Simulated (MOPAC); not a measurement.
**SnCNCl2 (SMILES N#[C][Sn]([Cl])[Cl]): PM3**

Aim: the adiabatic ionisation energy of SnCNCl2 at PM3, from 2 runs. 

Program for the calculation: MOPAC 23.2.5.

13 further runs of the same task are left out: 13 set aside as unsound or not needed.

### Step 1. The molecule

SnCNCl2: 5 atoms, total charge 0, spin state doublet. As SMILES, `N#[C][Sn]([Cl])[Cl]`. All atoms were displaced at random from a relaxed shape. The run starts from this shape.

Bond lengths: N1–C2 1.165 Å, C2–Sn3 2.139 Å, Sn3–Cl4 2.312 Å, Sn3–Cl5 2.322 Å. Angles: N1–C2–Sn3 172.8°, C2–Sn3–Cl4 104.7°, C2–Sn3–Cl5 105.1°, Cl4–Sn3–Cl5 108.6°.

### Step 2. A structure relaxation at PM3

mol.mop

```
DOUBLET MULLIK UHF GNORM=0.01 GRADIENTS DISP CYCLES=300 PM3 THREADS=1 AUX(PRECISION=6)
CCl2NSn

N     -1.958468 1     0.149945 1    -1.574632 1
C     -1.042574 1     0.210919 1    -0.856617 1
Sn     0.665898 1     0.578101 1     0.377454 1
Cl     0.063861 1    -0.212276 1     2.464672 1
Cl     2.334620 1    -0.790576 1    -0.479277 1
```

On the command line:

```bash
$ mopac mol.mop
```

mol.out:

```text
MOPAC v23.2.5
PM3 CALCULATION RESULTS
[...]
 *  GNORM      - EXIT WHEN GRADIENT NORM DROPS BELOW 0.010
[...]
           Empirical Formula: C N Sn Cl2  =     5 atoms
      MOLECULAR POINT GROUP   :   C1
[...]
 CYCLE:     1 TIME:   0.004 TIME LEFT:  2.00D  GRAD.:    48.919 HEAT: -11.09982
[...]
 CYCLE:    39 TIME:   0.004 TIME LEFT:  2.00D  GRAD.:     0.044 HEAT: -14.30646
[...]
     SCF FIELD WAS ACHIEVED
[...]
                              SUM =        -14.30646 KCAL/MOL = FINAL HEAT OF FORMATION
          TOTAL ENERGY            =       -996.69753 EV
          ELECTRONIC ENERGY       =      -2295.66870 EV
          CORE-CORE REPULSION     =       1298.97117 EV
          COSMO AREA              =        144.60 SQUARE ANGSTROMS
          COSMO VOLUME            =        137.04 CUBIC ANGSTROMS
          GRADIENT NORM           =          0.04422          =       0.01978 PER ATOM
          IONIZATION POTENTIAL    =         10.617971 EV
          ALPHA SOMO LUMO (EV)    =        -10.618 -2.057
          BETA  SOMO LUMO (EV)    =        -11.725 -3.905
          NO. OF ALPHA ELECTRONS  =         14
          NO. OF BETA  ELECTRONS  =         13
          MOLECULAR WEIGHT        =        215.6137         POINT GROUP:  Cs
[...]
                             CARTESIAN COORDINATES
   1    N       -1.906153511     0.157476740    -1.527311505
   2    C       -0.982026727     0.278527593    -0.837792968
   3   Sn        0.622786430     0.520721684     0.352886798
   4   Cl        0.048501774    -0.179250335     2.493204544
   5   Cl        2.360736430    -0.762700494    -0.503558868
           Empirical Formula: C N Sn Cl2  =     5 atoms
      MOLECULAR POINT GROUP   :   Cs
[...]
              NET ATOMIC CHARGES AND DIPOLE CONTRIBUTIONS
  ATOM NO.   TYPE          CHARGE      No. of ELECS.   s-Pop       p-Pop
    1          N           0.044875        4.9551     1.73498     3.22014
    2          C          -0.555190        4.5552     1.45320     3.10199
    3         Sn           1.256277        2.7437     1.32929     1.41444
    4         Cl          -0.372985        7.3730     1.97519     5.39779
    5         Cl          -0.372977        7.3730     1.97520     5.39778
 DIPOLE           X         Y         Z       TOTAL
 POINT-CHG.     1.650     4.121     0.470     4.464
 HYBRID        -0.721    -0.788    -0.402     1.141
 SUM            0.929     3.333     0.067     3.461
[...]
                    (S**2)  =    0.754419
[...]
 * JOB ENDED NORMALLY *
[...]
```

Wall time 0.12 s (1 thread of Arm Neoverse N1, shared host).

Steps, from the record of the run:

| step | energy from the first frame kept (eV) | largest force (eV/Å) |
| --- | --- | --- |
| 0 | 0.0000 | 1.7142 |
| 2 | -0.1053 | 1.0158 |
| 4 | -0.1345 | 0.1157 |
| 6 | -0.1367 | 0.1002 |
| 8 | -0.1379 | 0.0459 |
| 10 | -0.1387 | 0.0870 |
| 12 | -0.1389 | 0.0151 |
| 14 | -0.1390 | 0.0159 |
| 16 | -0.1390 | 0.0097 |
| 18 | -0.1390 | 0.0171 |
| 20 | -0.1391 | 0.0049 |
| 22 | -0.1391 | 0.0054 |
| 24 | -0.1391 | 0.0051 |
| 26 | -0.1390 | 0.0092 |
| 28 | -0.1391 | 0.0020 |
| 30 | -0.1387 | 0.1019 |
| 32 | -0.1391 | 0.0030 |
| 34 | -0.1391 | 0.0056 |
| 36 | -0.1391 | 0.0020 |
| 38 | -0.1391 | 0.0015 |

After the run. Bond lengths: N1–C2 1.159 Å, C2–Sn3 2.013 Å, Sn3–Cl4 2.324 Å, Sn3–Cl5 2.324 Å. Angles: N1–C2–Sn3 179.1°, C2–Sn3–Cl4 108.2°, C2–Sn3–Cl5 108.2°, Cl4–Sn3–Cl5 111.0°.

### Step 3. The singlet cation: a geometry optimisation at PM3

job.mop

```
PM3 CYCLES=300 CHARGE=1 DISP GNORM=0.05 AUX(PRECISION=9) THREADS=1
optimise of CCl2NSn

N     -1.906154 1     0.157477 1    -1.527312 1
C     -0.982027 1     0.278528 1    -0.837793 1
Sn     0.622786 1     0.520722 1     0.352887 1
Cl     0.048502 1    -0.179250 1     2.493205 1
Cl     2.360736 1    -0.762700 1    -0.503559 1
```

On the command line:

```bash
$ mopac job.mop
```

job.out:

```text
MOPAC v23.2.5
PM3 CALCULATION RESULTS
[...]
 *  GNORM      - EXIT WHEN GRADIENT NORM DROPS BELOW 0.050
[...]
           Empirical Formula: C N Sn Cl2  =     5 atoms
      MOLECULAR POINT GROUP   :   Cs
[...]
 CYCLE:     1 TIME:   0.000 TIME LEFT:  2.00D  GRAD.:    49.377 HEAT:  221.0716
[...]
 CYCLE:    59 TIME:   0.000 TIME LEFT:  2.00D  GRAD.:     0.100 HEAT:  211.2384
[...]
     SCF FIELD WAS ACHIEVED
[...]
                              SUM =        211.23844 KCAL/MOL = FINAL HEAT OF FORMATION
          TOTAL ENERGY            =       -986.91698 EV
          ELECTRONIC ENERGY       =      -2268.37842 EV
          CORE-CORE REPULSION     =       1281.46145 EV
          COSMO AREA              =        144.55 SQUARE ANGSTROMS
          COSMO VOLUME            =        134.77 CUBIC ANGSTROMS
          GRADIENT NORM           =          0.09995          =       0.04470 PER ATOM
          IONIZATION POTENTIAL    =         16.643127 EV
          HOMO LUMO ENERGIES (EV) =        -16.643 -8.864
          NO. OF FILLED LEVELS    =         13
          MOLECULAR WEIGHT        =        215.6137         POINT GROUP:  C2v
[...]
                             CARTESIAN COORDINATES
   1    N       -1.895810647     0.509601475    -1.587840763
   2    C       -1.004519438     0.329165076    -0.864924198
   3   Sn        0.496776877     0.024699824     0.352412752
   4   Cl        0.102520804     0.173192682     2.607365687
   5   Cl        2.543866921    -0.458371630    -0.563014645
           Empirical Formula: C N Sn Cl2  =     5 atoms
      MOLECULAR POINT GROUP   :   C2v
[...]
              NET ATOMIC CHARGES AND DIPOLE CONTRIBUTIONS
  ATOM NO.   TYPE          CHARGE      No. of ELECS.   s-Pop       p-Pop
    1          N           0.249274        4.7507     1.71743     3.03329
    2          C          -0.625117        4.6251     1.39786     3.22726
    3         Sn           1.313756        2.6862     1.17512     1.51112
    4         Cl           0.031081        6.9689     1.97872     4.99020
    5         Cl           0.031006        6.9690     1.97871     4.99028
 DIPOLE           X         Y         Z       TOTAL
 POINT-CHG.     1.732    -0.352     1.406     2.258
 HYBRID        -0.635     0.129    -0.514     0.827
 SUM            1.097    -0.223     0.891     1.431
[...]
 * JOB ENDED NORMALLY *
[...]
```

It took 0.14 s on 1 thread of Arm Neoverse N1, shared host.

Step by step:

| step | energy from the first frame kept (eV) | largest force (eV/Å) |
| --- | --- | --- |
| 0 | 0.0000 | 1.6140 |
| 3 | -0.1813 | 0.5911 |
| 6 | -0.3362 | 0.7524 |
| 9 | -0.4146 | 0.1958 |
| 12 | -0.4234 | 0.1595 |
| 15 | -0.4249 | 0.2264 |
| 18 | -0.4263 | 0.0822 |
| 21 | -0.4261 | 0.1754 |
| 24 | -0.4263 | 0.0221 |
| 27 | -0.4262 | 0.0265 |
| 30 | -0.4263 | 0.0622 |
| 33 | -0.4264 | 0.0080 |
| 36 | -0.4264 | 0.0077 |
| 39 | -0.4264 | 0.0082 |
| 42 | -0.4264 | 0.0040 |
| 45 | -0.4262 | 0.0727 |
| 48 | -0.4264 | 0.0072 |
| 51 | -0.4264 | 0.0111 |
| 54 | -0.4264 | 0.0047 |
| 57 | -0.4264 | 0.0095 |
| 58 | -0.4264 | 0.0032 |

After the run. Bond lengths: N1–C2 1.162 Å, C2–Sn3 1.957 Å, Sn3–Cl4 2.294 Å, Sn3–Cl5 2.294 Å. Angles: N1–C2–Sn3 180.0°, C2–Sn3–Cl4 118.0°, C2–Sn3–Cl5 118.0°, Cl4–Sn3–Cl5 124.0°.

### Step 4. Outcome

Level: PM3.

```
                                                               quantity           value
                                    run 1, PM3: total energy at the end    -36.62796 Eh
                                              run 1, PM3: dipole moment          3.46 D
                                 run 1, PM3: HOMO energy (over α and β)       -10.62 eV
                                 run 1, PM3: LUMO energy (over α and β)        -3.90 eV
                                          run 1, PM3: heat of formation  -14.3 kcal/mol
                                                       run 1, PM3: ⟨S²⟩           0.754
                                singlet cation: total energy at the end    -36.26853 Eh
                                            singlet cation: HOMO energy       -16.64 eV
                                            singlet cation: LUMO energy        -8.86 eV
                                          singlet cation: HOMO–LUMO gap         7.78 eV
                                      singlet cation: heat of formation  211.2 kcal/mol
adiabatic ionisation energy (to the singlet cation, no zero-point term)        9.781 eV
```

The adiabatic ionisation energy (to the singlet cation, no zero-point term) is 9.78 eV (944 kJ/mol). The optimisation (run 1, PM3) took 38 steps and changed the energy by -0.139 eV. Mulliken charges (run 1, PM3) run from -0.71 on C2 to +1.68 on Sn3. The optimisation (singlet cation) took 58 steps and changed the energy by -0.426 eV.
